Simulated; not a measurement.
# Mg3I: one candidate structure, part 2 of 3

Where does Mg3I go from the start given, A15 type (Pm-3n, No. 223)?

DFT PBE, scalar-relativistic, plane waves, PAW. Earlier steps stand in the parts before.

## 3. Full relaxation

input.yaml

```yaml
crystal:
  lattice:
    - [5.887549075, 0.0, 0.0]
    - [0.0, 5.887549075, 0.0]
    - [0.0, 0.0, 5.887549075]
  atoms:
    - { symbol: Mg, position: [0.0, 0.5, 0.25] }
    - { symbol: Mg, position: [0.0, 0.5, 0.75] }
    - { symbol: Mg, position: [0.25, 0.0, 0.5] }
    - { symbol: Mg, position: [0.75, 0.0, 0.5] }
    - { symbol: Mg, position: [0.5, 0.75, 0.0] }
    - { symbol: Mg, position: [0.5, 0.25, 0.0] }
    - { symbol: I, position: [0.0, 0.0, 0.0] }
    - { symbol: I, position: [0.5, 0.5, 0.5] }
basis:
  ecutwfc: 420
kpoints:
  mp_grid: { grid: [6, 6, 6] }
hamiltonian:
  xc: pbe
scf:
  occupations: { method: gaussian, width: 0.1 }
output:
  forces: true
  stress: true
  eigenvalues: true
relax:
  adjacent_minimum: "off"
  f_tol: 0.01
  max_steps: 80
  cell: { stress_tol: 0.05 }
```

Command:

```bash
dft run input.yaml --threads 1 --pin off --max-ram 2560MiB --backend cpu --events-out ev --progress --plain --runs-dir out
```

The program printed:

```text
Warning: RAYON_NUM_THREADS=1 ignored (pool sized by the plan → 1); use --threads N
Engine: dft, x86_64-unknown-linux-gnu
Pseudopotentials: kind: paw
Pseudopotential: Mg, paw, valence charge 10, recommended cutoff 420 eV (normal), Mg.paw
Pseudopotential: I, paw, valence charge 17, recommended cutoff 420 eV (normal), I.paw
Functional definition: PBE
  parameter kappa = 0.804
  parameter beta = 0.06672455060314922
  exchange = pbe_x(kappa = kappa, mu = beta*pi^2/3)
  correlation = pbe_c(beta = beta)
Crystal: 8 atoms, lattice volume = 204.081 Å³
Basis set: ecut = 420 eV, 3911 PW (Γ), exchange–correlation on 80×80×80 points (8 copies of the dense FFT grid, shifted against one another)
Bands: 57, of which v1, the nominal top of the filled ones, is band 47 counted from 1 (46 counted from 0)
Symmetry: 48 space group operations
Space group: Pm-3n (ITA 223), of the structure as read, at distance tolerance 5.9e-5 Å
k-points: 20 of 216
Non-local potential: Mg, projectors of the file, l = 0: 3, l = 1: 2, l = 2: 1
Non-local potential: I, projectors of the file, l = 0: 2, l = 1: 2, l = 2: 2, l = 3: 2
PAW form: soft (Blöchl's): semilocal exchange-correlation on the pseudo side does not see the compensation charge
PAW one-centre angular grid: Mg, 110 points (default); XC on 64 Gauss nodes
PAW one-centre angular grid: I, 590 points (default); XC on 64 Gauss nodes
Initial density: superposition of atomic densities (neutral atoms: chi_scale 0, normalization atom), corrected by the library's trained network
Initial wavefunctions: pseudopotential atomic-orbital guess
Functional: x = pbe(κ = 0.804, μ = 0.2195149727645171), c = pbe(β = 0.06672455060314922)
SCF iter   1: F=—  HF=-26567.494750 eV  |F-HF|=—  |Δ(HF+E_count)|=         —  Δρ=2.59e-3  dr2=3.83e-2  ethr=1.77e-3  ⟨swp⟩=11.2  Hψ=5956  notcnv=0  defer=5
preconditioner: auto → Kerker (q_TF=auto, 2.398 Å⁻¹)  [metal: Δε(μ)=0.025 eV  Ē_g=5.947 eV  σ=0.100 eV  W_gap=0.14  n_scr=56 (ndim 8)  ℏωp=12.2 eV  f_vac=0.000  D(μ)=5.57/eV (n_scr^D=32)]
SCF iter   2: F=—  HF=-26567.487379 eV  |F-HF|=—  |Δ(HF+E_count)|=   7.37e-3  Δρ=1.59e-3  dr2=1.50e-2  ethr=4.07e-5  ⟨swp⟩=1.6  Hψ=1349  notcnv=0  defer=4
SCF iter   3: F=—  HF=-26567.483305 eV  |F-HF|=—  |Δ(HF+E_count)|=   4.07e-3  Δρ=3.92e-4  dr2=3.75e-4  ethr=1.59e-5  ⟨swp⟩=2.0  Hψ=1326  notcnv=0  defer=4
SCF iter   4: F=—  HF=-26567.483340 eV  |F-HF|=—  |Δ(HF+E_count)|=   3.54e-5  Δρ=1.39e-4  dr2=5.10e-5  ethr=3.99e-7  ⟨swp⟩=2.0  Hψ=1257  notcnv=0  defer=4
SCF iter   5: F=—  HF=-26567.483694 eV  |F-HF|=—  |Δ(HF+E_count)|=   3.54e-4  Δρ=1.83e-5  dr2=9.56e-7  ethr=5.42e-8  ⟨swp⟩=2.2  Hψ=1485  notcnv=0  defer=4
SCF iter   6: F=-26567.483694 eV  HF=-26567.483694 eV  |F-HF|=7.80e-9  |Δ(HF+E_count)|=   4.88e-7  Δρ=4.92e-6  dr2=4.24e-8  ethr=1.06e-10  ⟨swp⟩=12.4  Hψ=5960  notcnv=0
SCF 1 converged in 6 iterations: F = -26567.483694 eV  dr2 = 4.24e-8
relax step   1: F+E_penalty+E_count = -26567.48369446 eV  Δ(F+E_penalty+E_count) = +0.000e0 eV  max|allowed force component| = 2.313e-17 eV/Å  Δτ_max = 0.0000 Å  P = +2.855 GPa  Ω = 204.081 Å³  (6 SCF iters, dr2 threshold 1.00e-7 eV, accepted)
Crystal: 8 atoms, lattice volume = 220.432 Å³
Basis set: ecut = 420 eV, 4337 PW (Γ), exchange–correlation on 80×80×80 points (8 copies of the dense FFT grid, shifted against one another)
Initial density: handed on by an earlier stage of this run
Initial wavefunctions: those handed on with the density
iter 1 solved again at ethr=2.61e-4 eV; its pass at ethr=3.10e-3 eV (dr2=2.45e-1 eV) is discarded
SCF iter   1: F=—  HF=-26567.747045 eV  |F-HF|=—  |Δ(HF+E_count)|=         —  Δρ=5.71e-3  dr2=2.50e-1  ethr=2.61e-4  ⟨swp⟩=1.1  Hψ=5167  notcnv=0
preconditioner: auto → Kerker (q_TF=auto, 2.367 Å⁻¹)  [metal: Δε(μ)=0.017 eV  Ē_g=5.732 eV  σ=0.100 eV  W_gap=0.10  n_scr=56 (ndim 8)  ℏωp=11.7 eV  f_vac=0.000  D(μ)=6.56/eV (n_scr^D=32)]
SCF iter   2: F=—  HF=-26567.692279 eV  |F-HF|=—  |Δ(HF+E_count)|=   5.48e-2  Δρ=3.43e-3  dr2=9.85e-2  ethr=2.61e-4  ⟨swp⟩=2.0  Hψ=1312  notcnv=0
SCF iter   3: F=—  HF=-26567.661854 eV  |F-HF|=—  |Δ(HF+E_count)|=   3.04e-2  Δρ=1.01e-3  dr2=2.98e-3  ethr=1.05e-4  ⟨swp⟩=2.1  Hψ=1571  notcnv=0
SCF iter   4: F=—  HF=-26567.661686 eV  |F-HF|=—  |Δ(HF+E_count)|=   1.68e-4  Δρ=4.13e-4  dr2=6.70e-4  ethr=3.17e-6  ⟨swp⟩=1.6  Hψ=1293  notcnv=0
SCF iter   5: F=—  HF=-26567.662206 eV  |F-HF|=—  |Δ(HF+E_count)|=   5.20e-4  Δρ=8.27e-5  dr2=2.82e-5  ethr=7.13e-7  ⟨swp⟩=2.0  Hψ=1363  notcnv=0
SCF iter   6: F=—  HF=-26567.662207 eV  |F-HF|=—  |Δ(HF+E_count)|=   7.05e-7  Δρ=2.48e-5  dr2=8.68e-7  ethr=3.00e-8  ⟨swp⟩=2.0  Hψ=1728  notcnv=0
SCF iter   7: F=-26567.662207 eV  HF=-26567.662207 eV  |F-HF|=4.14e-9  |Δ(HF+E_count)|=   1.57e-7  Δρ=7.16e-6  dr2=1.57e-7  ethr=8.51e-10  ⟨swp⟩=8.7  Hψ=5137  notcnv=0
SCF 2 converged in 7 iterations: F = -26567.662207 eV  dr2 = 1.57e-7
relax step   2: F+E_penalty+E_count = -26567.66220734 eV  Δ(F+E_penalty+E_count) = -1.785e-1 eV  max|allowed force component| = 7.806e-17 eV/Å  Δτ_max = 0.0000 Å  P = +0.823 GPa  Ω = 220.432 Å³  energy of the carried Pulay correction = -9.329e-4 eV  (7 SCF iters, dr2 threshold 8.00e-7 eV, accepted)
Crystal: 8 atoms, lattice volume = 227.828 Å³
Basis set: ecut = 420 eV, 4457 PW (Γ), exchange–correlation on 80×80×80 points (8 copies of the dense FFT grid, shifted against one another)
iter 1 solved again at ethr=5.00e-5 eV; its pass at ethr=3.10e-3 eV (dr2=4.70e-2 eV) is discarded
SCF iter   1: F=—  HF=-26567.699446 eV  |F-HF|=—  |Δ(HF+E_count)|=         —  Δρ=2.44e-3  dr2=4.75e-2  ethr=5.00e-5  ⟨swp⟩=1.4  Hψ=5014  notcnv=0
preconditioner: auto → Kerker (q_TF=auto, 2.354 Å⁻¹)  [metal: Δε(μ)=0.037 eV  Ē_g=5.558 eV  σ=0.100 eV  W_gap=0.21  n_scr=56 (ndim 8)  ℏωp=11.5 eV  f_vac=0.000  D(μ)=6.54/eV (n_scr^D=32)]
SCF iter   2: F=—  HF=-26567.689194 eV  |F-HF|=—  |Δ(HF+E_count)|=   1.03e-2  Δρ=1.45e-3  dr2=1.84e-2  ethr=5.00e-5  ⟨swp⟩=1.1  Hψ=1141  notcnv=0
SCF iter   3: F=—  HF=-26567.683698 eV  |F-HF|=—  |Δ(HF+E_count)|=   5.50e-3  Δρ=4.34e-4  dr2=5.64e-4  ethr=1.95e-5  ⟨swp⟩=2.0  Hψ=1366  notcnv=0
SCF iter   4: F=—  HF=-26567.684419 eV  |F-HF|=—  |Δ(HF+E_count)|=   7.21e-4  Δρ=1.79e-4  dr2=1.33e-4  ethr=5.99e-7  ⟨swp⟩=1.6  Hψ=1172  notcnv=0
SCF iter   5: F=—  HF=-26567.684392 eV  |F-HF|=—  |Δ(HF+E_count)|=   2.74e-5  Δρ=3.85e-5  dr2=6.84e-6  ethr=1.41e-7  ⟨swp⟩=2.0  Hψ=1400  notcnv=0
SCF iter   6: F=-26567.684392 eV  HF=-26567.684392 eV  |F-HF|=2.46e-8  |Δ(HF+E_count)|=   1.07e-7  Δρ=1.08e-5  dr2=1.93e-7  ethr=8.51e-10  ⟨swp⟩=9.1  Hψ=5272  notcnv=0
SCF 3 converged in 6 iterations: F = -26567.684392 eV  dr2 = 1.93e-7
relax step   3: F+E_penalty+E_count = -26567.68439172 eV  Δ(F+E_penalty+E_count) = -2.218e-2 eV  max|allowed force component| = 1.005e-16 eV/Å  Δτ_max = 0.0000 Å  P = +0.176 GPa  Ω = 227.828 Å³  energy of the carried Pulay correction = -1.332e-3 eV  (6 SCF iters, dr2 threshold 8.00e-7 eV, accepted)
Crystal: 8 atoms, lattice volume = 229.922 Å³
iter 1 solved again at ethr=3.50e-6 eV; its pass at ethr=3.10e-3 eV (dr2=3.29e-3 eV) is discarded
SCF iter   1: F=—  HF=-26567.685924 eV  |F-HF|=—  |Δ(HF+E_count)|=         —  Δρ=6.68e-4  dr2=3.60e-3  ethr=3.50e-6  ⟨swp⟩=2.0  Hψ=4758  notcnv=0
preconditioner: auto → Kerker (q_TF=auto, 2.350 Å⁻¹)  [metal: Δε(μ)=0.021 eV  Ē_g=5.494 eV  σ=0.100 eV  W_gap=0.12  n_scr=56 (ndim 8)  ℏωp=11.5 eV  f_vac=0.000  D(μ)=6.64/eV (n_scr^D=32)]
SCF iter   2: F=—  HF=-26567.685153 eV  |F-HF|=—  |Δ(HF+E_count)|=   7.71e-4  Δρ=4.00e-4  dr2=1.42e-3  ethr=3.50e-6  ⟨swp⟩=1.1  Hψ=1141  notcnv=0
SCF iter   3: F=—  HF=-26567.684752 eV  |F-HF|=—  |Δ(HF+E_count)|=   4.01e-4  Δρ=1.28e-4  dr2=4.77e-5  ethr=1.51e-6  ⟨swp⟩=2.0  Hψ=1400  notcnv=0
SCF iter   4: F=—  HF=-26567.685512 eV  |F-HF|=—  |Δ(HF+E_count)|=   7.60e-4  Δρ=4.65e-5  dr2=1.10e-5  ethr=5.08e-8  ⟨swp⟩=2.4  Hψ=1658  notcnv=0
SCF iter   5: F=—  HF=-26567.685510 eV  |F-HF|=—  |Δ(HF+E_count)|=   2.67e-6  Δρ=1.20e-5  dr2=6.46e-7  ethr=1.17e-8  ⟨swp⟩=2.2  Hψ=1468  notcnv=0
SCF iter   6: F=-26567.685510 eV  HF=-26567.685510 eV  |F-HF|=1.14e-8  |Δ(HF+E_count)|=   9.33e-8  Δρ=3.55e-6  dr2=2.75e-8  ethr=8.22e-11  ⟨swp⟩=7.7  Hψ=5020  notcnv=0
SCF 4 converged in 6 iterations: F = -26567.685510 eV  dr2 = 2.75e-8
relax step   4: F+E_penalty+E_count = -26567.68550975 eV  Δ(F+E_penalty+E_count) = -1.118e-3 eV  max|allowed force component| = 6.635e-17 eV/Å  Δτ_max = 0.0000 Å  P = +0.013 GPa  Ω = 229.922 Å³  energy of the carried Pulay correction = -1.442e-3 eV  (6 SCF iters, dr2 threshold 7.73e-8 eV, accepted)
Basis set: ecut = 420 eV, 4457 PW (Γ), exchange–correlation on 90×90×90 points (8 copies of the dense FFT grid, shifted against one another)
Initial wavefunctions: pseudopotential atomic-orbital guess (no wavefunctions were taken with the density)
iter 1 solved again at ethr=5.13e-8 eV; its pass at ethr=3.10e-3 eV (dr2=4.82e-5 eV) is discarded
SCF iter   1: F=—  HF=-26567.671866 eV  |F-HF|=—  |Δ(HF+E_count)|=         —  Δρ=8.76e-4  dr2=4.46e-5  ethr=5.13e-8  ⟨swp⟩=4.0  Hψ=8568  notcnv=0
preconditioner: auto → Kerker (q_TF=auto, 2.350 Å⁻¹)  [metal: Δε(μ)=0.009 eV  Ē_g=5.483 eV  σ=0.100 eV  W_gap=0.05  n_scr=56 (ndim 8)  ℏωp=11.5 eV  f_vac=0.000  D(μ)=6.69/eV (n_scr^D=56)]
SCF iter   2: F=—  HF=-26567.683169 eV  |F-HF|=—  |Δ(HF+E_count)|=   1.13e-2  Δρ=4.43e-4  dr2=9.83e-6  ethr=4.74e-8  ⟨swp⟩=2.0  Hψ=1364  notcnv=0
SCF iter   3: F=—  HF=-26567.686877 eV  |F-HF|=—  |Δ(HF+E_count)|=   3.71e-3  Δρ=3.59e-5  dr2=2.14e-7  ethr=1.05e-8  ⟨swp⟩=2.0  Hψ=1363  notcnv=0
SCF iter   4: F=—  HF=-26567.686871 eV  |F-HF|=—  |Δ(HF+E_count)|=   6.51e-6  Δρ=3.46e-6  dr2=4.89e-8  ethr=2.28e-10  ⟨swp⟩=2.6  Hψ=1964  notcnv=0
SCF iter   5: F=—  HF=-26567.686871 eV  |F-HF|=—  |Δ(HF+E_count)|=   1.65e-8  Δρ=1.74e-6  dr2=1.39e-8  ethr=5.20e-11  ⟨swp⟩=1.0  Hψ=1140  notcnv=0
SCF iter   6: F=—  HF=-26567.686871 eV  |F-HF|=—  |Δ(HF+E_count)|=  2.84e-10  Δρ=1.95e-7  dr2=1.21e-10  ethr=1.48e-11  ⟨swp⟩=2.0  Hψ=1367  notcnv=0
SCF iter   7: F=-26567.686871 eV  HF=-26567.686871 eV  |F-HF|=3.64e-12  |Δ(HF+E_count)|=  5.46e-11  Δρ=7.73e-8  dr2=1.31e-11  ethr=1.00e-12  ⟨swp⟩=7.5  Hψ=4677  notcnv=0
SCF 5 converged in 7 iterations: F = -26567.686871 eV  dr2 = 1.31e-11
relax step   5: F+E_penalty+E_count = -26567.68687057 eV  Δ(F+E_penalty+E_count) = -1.361e-3 eV  max|allowed force component| = 7.633e-17 eV/Å  Δτ_max = 0.0000 Å  P = +0.015 GPa  Ω = 229.922 Å³  stress off target by 1.50e-2 GPa  SCF on the basis re-selected at this cell (its energy is not comparable with the rows above)  (7 SCF iters)
basis re-selected at this cell: Δ(F+E_penalty+E_count) = -1.361e-3 eV, ΔP = +0.002 GPa vs the last step (what re-selecting the basis moved, of the pressure what is left beyond the Pulay correction that the steps carried, after the strain that the cell walked since its last selection, with what the two solves' SCF thresholds leave and, on support functions, any second-order correction that the steps lacked; it is no measure of the basis error at this ecutwfc). The dense FFT grid was sized anew with the basis: this SCF ran on 45×45×45 points, the steps before it on 40×40×40, so part of this shift can come from that change (see relax.cell in the input reference). This SCF's stress stands 1.50e-2 GPa from its target on what of the cell is left free (relax.cell.stress_tol is 5.00e-2 GPa) and its largest allowed force component is 7.63e-17 eV/Å (relax.f_tol is 1.00e-2 eV/Å): within both
SCF converged after 7 iterations
Free energy (F): -26567.686871 eV
Harris-Foulkes:  -26567.686871 eV  (|F-HF|=3.64e-12)
Internal energy: -26567.653331 eV  (E = F + TS)
E sigma→0 (E₀):  -26567.670101 eV
Entropy (-TS):   -0.033540 eV (-4.192 meV/atom)
Fermi energy:    6.018127 eV
--- Per-component energies (eV) ---
  E_band       = -2948.851338
  E_kinetic    = 824.332584
  E_local      = -13790.596711  (includes V_loc(G=0)·N_el)
  E_nonlocal   = 394.088601
  E_hartree    = 5552.600782
  E_xc         = -424.201942
  E_vxc        = -473.957876  (∫ρ·V_xc dr)
  E_paw        = -11389.655474  (= ΣΔE_a)
  E_vpaw       = -1007.919249  (= ΣTr[D̂ρ^β])
  E_aug_tail   = -0.000043  (compensation charges beyond the density's cutoff)
  E_ewald      = -7734.221127
  E_smearing   = -0.033540  (= −TS)
  E_closure    = -0.000000  (closes the sum)
  Σ components = -26567.686871   (vs F -26567.686871, Δ=0.00e0)
--- Forces (eV/Å), atoms counted from 1 ---
  atom   1  Mg    -0.00000000     0.00000000     0.00000000
  atom   2  Mg     0.00000000    -0.00000000    -0.00000000
  atom   3  Mg     0.00000000    -0.00000000    -0.00000000
  atom   4  Mg     0.00000000     0.00000000     0.00000000
  atom   5  Mg    -0.00000000     0.00000000    -0.00000000
  atom   6  Mg     0.00000000    -0.00000000     0.00000000
  atom   7  I      0.00000000    -0.00000000    -0.00000000
  atom   8  I      0.00000000     0.00000000    -0.00000000
  max |Σ_I F_I| component: 6.59e-17 eV/Å
--- Stress (GPa, compression-positive) ---
        0.015011       0.000000      -0.000000
        0.000000       0.015011       0.000000
       -0.000000       0.000000       0.015011
  P = ⅓ Tr σ = 0.0150 GPa (0.150 kbar)
--- Band table (eV; the first three rows and the last of 20) ---
  k-point 0: bands = ["-70.4225", "-70.4223", "-70.4223", "-70.4207", "-70.4207", "-70.4207", "-39.9916", "-39.9916", "-39.9916", "-39.9916", "-39.9916", "-39.9916", "-39.9914", "-39.9914", "-39.9914", "-39.9914", "-37.1966", "-37.1966", "-37.1966", "-37.1939", "-37.1939", "-37.1939", "-37.1934", "-37.1934", "-37.1934", "-37.1926", "-37.1926", "-37.1926", "-37.1607", "-37.1607", "-37.1596", "-37.1351", "-37.1351", "-37.1351", "-7.7619", "-7.5960", "1.2210", "1.2210", "1.2210", "1.8856", "2.1677", "2.1677", "2.1677", "3.6267", "3.6267", "6.9798", "6.9798", "7.6184", "7.6184", "7.6184", "7.7198", "7.7198", "7.7198", "8.2801", "8.2801", "8.2801", "8.3818"]
  k-point 1: bands = ["-70.4225", "-70.4223", "-70.4222", "-70.4208", "-70.4207", "-70.4207", "-39.9916", "-39.9916", "-39.9916", "-39.9916", "-39.9916", "-39.9916", "-39.9914", "-39.9914", "-39.9914", "-39.9914", "-37.1966", "-37.1966", "-37.1965", "-37.1941", "-37.1940", "-37.1940", "-37.1933", "-37.1932", "-37.1932", "-37.1927", "-37.1927", "-37.1927", "-37.1607", "-37.1602", "-37.1585", "-37.1368", "-37.1351", "-37.1351", "-7.7480", "-7.6042", "1.0444", "1.2814", "1.2814", "1.3617", "2.1056", "2.1056", "2.8147", "3.7351", "4.0126", "6.2345", "7.0746", "7.0746", "7.1088", "7.1945", "7.6860", "7.6860", "7.7215", "8.9506", "8.9506", "8.9618", "9.3362"]
  k-point 2: bands = ["-70.4224", "-70.4223", "-70.4219", "-70.4211", "-70.4207", "-70.4207", "-39.9916", "-39.9916", "-39.9916", "-39.9916", "-39.9916", "-39.9916", "-39.9914", "-39.9914", "-39.9914", "-39.9914", "-37.1965", "-37.1965", "-37.1960", "-37.1946", "-37.1941", "-37.1941", "-37.1932", "-37.1932", "-37.1932", "-37.1928", "-37.1928", "-37.1928", "-37.1605", "-37.1602", "-37.1540", "-37.1414", "-37.1351", "-37.1351", "-7.7120", "-7.6287", "0.7897", "0.9185", "1.4501", "1.4501", "1.9307", "1.9307", "3.6169", "4.0591", "4.6104", "5.3265", "6.6286", "6.7607", "6.7607", "7.2653", "7.2653", "7.7395", "8.0304", "9.2582", "9.4432", "9.8303", "10.2037"]
  k-point 19: bands = ["-70.4215", "-70.4215", "-70.4215", "-70.4215", "-70.4215", "-70.4215", "-39.9916", "-39.9916", "-39.9916", "-39.9916", "-39.9916", "-39.9916", "-39.9914", "-39.9914", "-39.9914", "-39.9914", "-37.1957", "-37.1957", "-37.1941", "-37.1941", "-37.1941", "-37.1941", "-37.1941", "-37.1941", "-37.1934", "-37.1934", "-37.1934", "-37.1934", "-37.1477", "-37.1477", "-37.1477", "-37.1477", "-37.1477", "-37.1477", "-7.6422", "-7.6422", "1.0288", "1.0288", "1.0288", "1.0288", "1.0288", "1.0288", "5.7319", "5.7319", "5.7319", "5.7319", "5.7319", "5.7319", "7.1320", "7.1320", "9.6767", "9.6767", "9.6767", "9.6767", "9.9067", "9.9067", "9.9067"]
--- Relaxed structure (4 steps of the walk, 4 accepted, 1 SCFs on fresh bases) ---
  F+E_penalty+E_count = -26567.68687057 eV   max|allowed force component| = 7.633e-17 eV/Å   (the final SCF, on the basis selected at the relaxed cell)
  cell:  # Å, volume = 229.9220 Å³
    - [6.126232780110467, 1.4441966861622512e-33, -7.061743129419866e-34]
    - [2.599754652794593e-33, 6.126232780110467, 3.209883240645393e-35]
    - [-8.987673073807101e-34, 3.209883240645393e-35, 6.126232780110467]
  atoms:
    - { symbol: Mg, position: [4.41136974301453e-35, 0.5, 0.25] }
    - { symbol: Mg, position: [8.091459980624377e-35, 0.5, 0.7500000000000001] }
    - { symbol: Mg, position: [0.25, -2.395466145407153e-34, 0.5] }
    - { symbol: Mg, position: [0.7500000000000001, -4.358180938799073e-34, 0.5] }
    - { symbol: Mg, position: [0.5, 0.7500000000000001, -3.2371164127123697e-35] }
    - { symbol: Mg, position: [0.5, 0.25, 5.213461169947289e-35] }
    - { symbol: I, position: [-3.1595161302859167e-34, 1.6662630798066825e-34, 2.2148691244874104e-35] }
    - { symbol: I, position: [0.5, 0.5, 0.5] }
```

Wall time 92 s (1 thread of Intel Xeon Platinum 8259CL at 2.50GHz (Skylake/Cascade Lake), shared host); peak memory 0.61 GiB.

Step by step:

```csv
step,energy from step 1 (eV/cell),largest force component (eV/Å),pressure (GPa),volume (Å³)
1,0.0000,0.0000,2.85,204.08
2,-0.1785,0.0000,0.82,220.43
3,-0.2007,0.0000,0.18,227.83
4,-0.2018,0.0000,0.01,229.92
5,-0.2032,0.0000,0.02,229.92
```

Step 1 is the start. Step 5 repeats the geometry before it on a plane-wave basis chosen anew for that cell, so its energy need not be comparable with the rows above.

|  | before | after | change |
| --- | --- | --- | --- |
| a (Å) | 5.888 | 6.126 | +4.1 % |
| b (Å) | 5.888 | 6.126 | +4.1 % |
| c (Å) | 5.888 | 6.126 | +4.1 % |
| volume (Å³/atom) | 25.51 | 28.74 | +12.7 % |
| shortest distance (Å) | 2.944 | 3.063 | +4.1 % |
| space group (0.01 Å) | Pm-3n | Pm-3n | same |

The run keeps the 48 symmetry operations of the start, so it could not have lowered the symmetry.

## 4. Variant: xc_grid 4, mp_grid.grid [4, 4, 4], lower_state_search off

input.yaml

```yaml
crystal:
  lattice:
    - [6.1262327801, 0.0, 0.0]
    - [0.0, 6.1262327801, 0.0]
    - [0.0, 0.0, 6.1262327801]
  atoms:
    - { symbol: Mg, position: [0.0, 0.5, 0.25] }
    - { symbol: Mg, position: [0.0, 0.5, 0.75] }
    - { symbol: Mg, position: [0.25, 0.0, 0.5] }
    - { symbol: Mg, position: [0.75, 0.0, 0.5] }
    - { symbol: Mg, position: [0.5, 0.75, 0.0] }
    - { symbol: Mg, position: [0.5, 0.25, 0.0] }
    - { symbol: I, position: [0.0, 0.0, 0.0] }
    - { symbol: I, position: [0.5, 0.5, 0.5] }
basis:
  ecutwfc: 420
  xc_grid: 4
kpoints:
  mp_grid: { grid: [4, 4, 4] }
hamiltonian:
  xc: pbe
scf:
  occupations: { method: gaussian, width: 0.1 }
  lower_state_search: "off"
output:
  forces: true
  eigenvalues: true
  stress: true
```

Command:

```bash
dft run input.yaml --threads 1 --pin off --max-ram 2560MiB --backend cpu --events-out ev --progress --plain --runs-dir out
```

The program printed, shortened:

```text
Warning: RAYON_NUM_THREADS=1 ignored (pool sized by the plan → 1); use --threads N
[...]
Pseudopotentials: kind: paw
Pseudopotential: Mg, paw, valence charge 10, recommended cutoff 420 eV (normal), Mg.paw
Pseudopotential: I, paw, valence charge 17, recommended cutoff 420 eV (normal), I.paw
Functional definition: PBE
[...]
Crystal: 8 atoms, lattice volume = 229.922 Å³
[...]
  atom   5  Mg     0.00000000     0.00000000     0.00000000
  atom   6  Mg    -0.00000000    -0.00000000     0.00000000
  atom   7  I      0.00000000    -0.00000000    -0.00000000
  atom   8  I      0.00000000    -0.00000000    -0.00000000
[...]
--- Stress (GPa, compression-positive) ---
        0.104903      -0.000000       0.000000
        0.000000       0.104903       0.000000
        0.000000       0.000000       0.104903
  P = ⅓ Tr σ = 0.1049 GPa (1.049 kbar)
--- Band table (eV; the first three rows and the last of 10) ---
[...]
```

Run time: 13 s. Hardware: 1 thread of Intel Xeon Platinum 8259CL at 2.50GHz (Skylake/Cascade Lake), shared host; peak memory 0.74 GiB.

```tsv
run	ending	energy change	pressure (GPa)	gap (eV)	force (eV/Å)	cycles	time
step 3	converged	0	0.0	0.00	0.00	-	92 s
variant	converged	-7.6 meV/atom	0.1	0.00	0.00	7	13 s
```

Changing the numerical grids, k-point mesh and search for lower states moves the energy by -7.6 meV/atom.

[end of part 2 of 3]
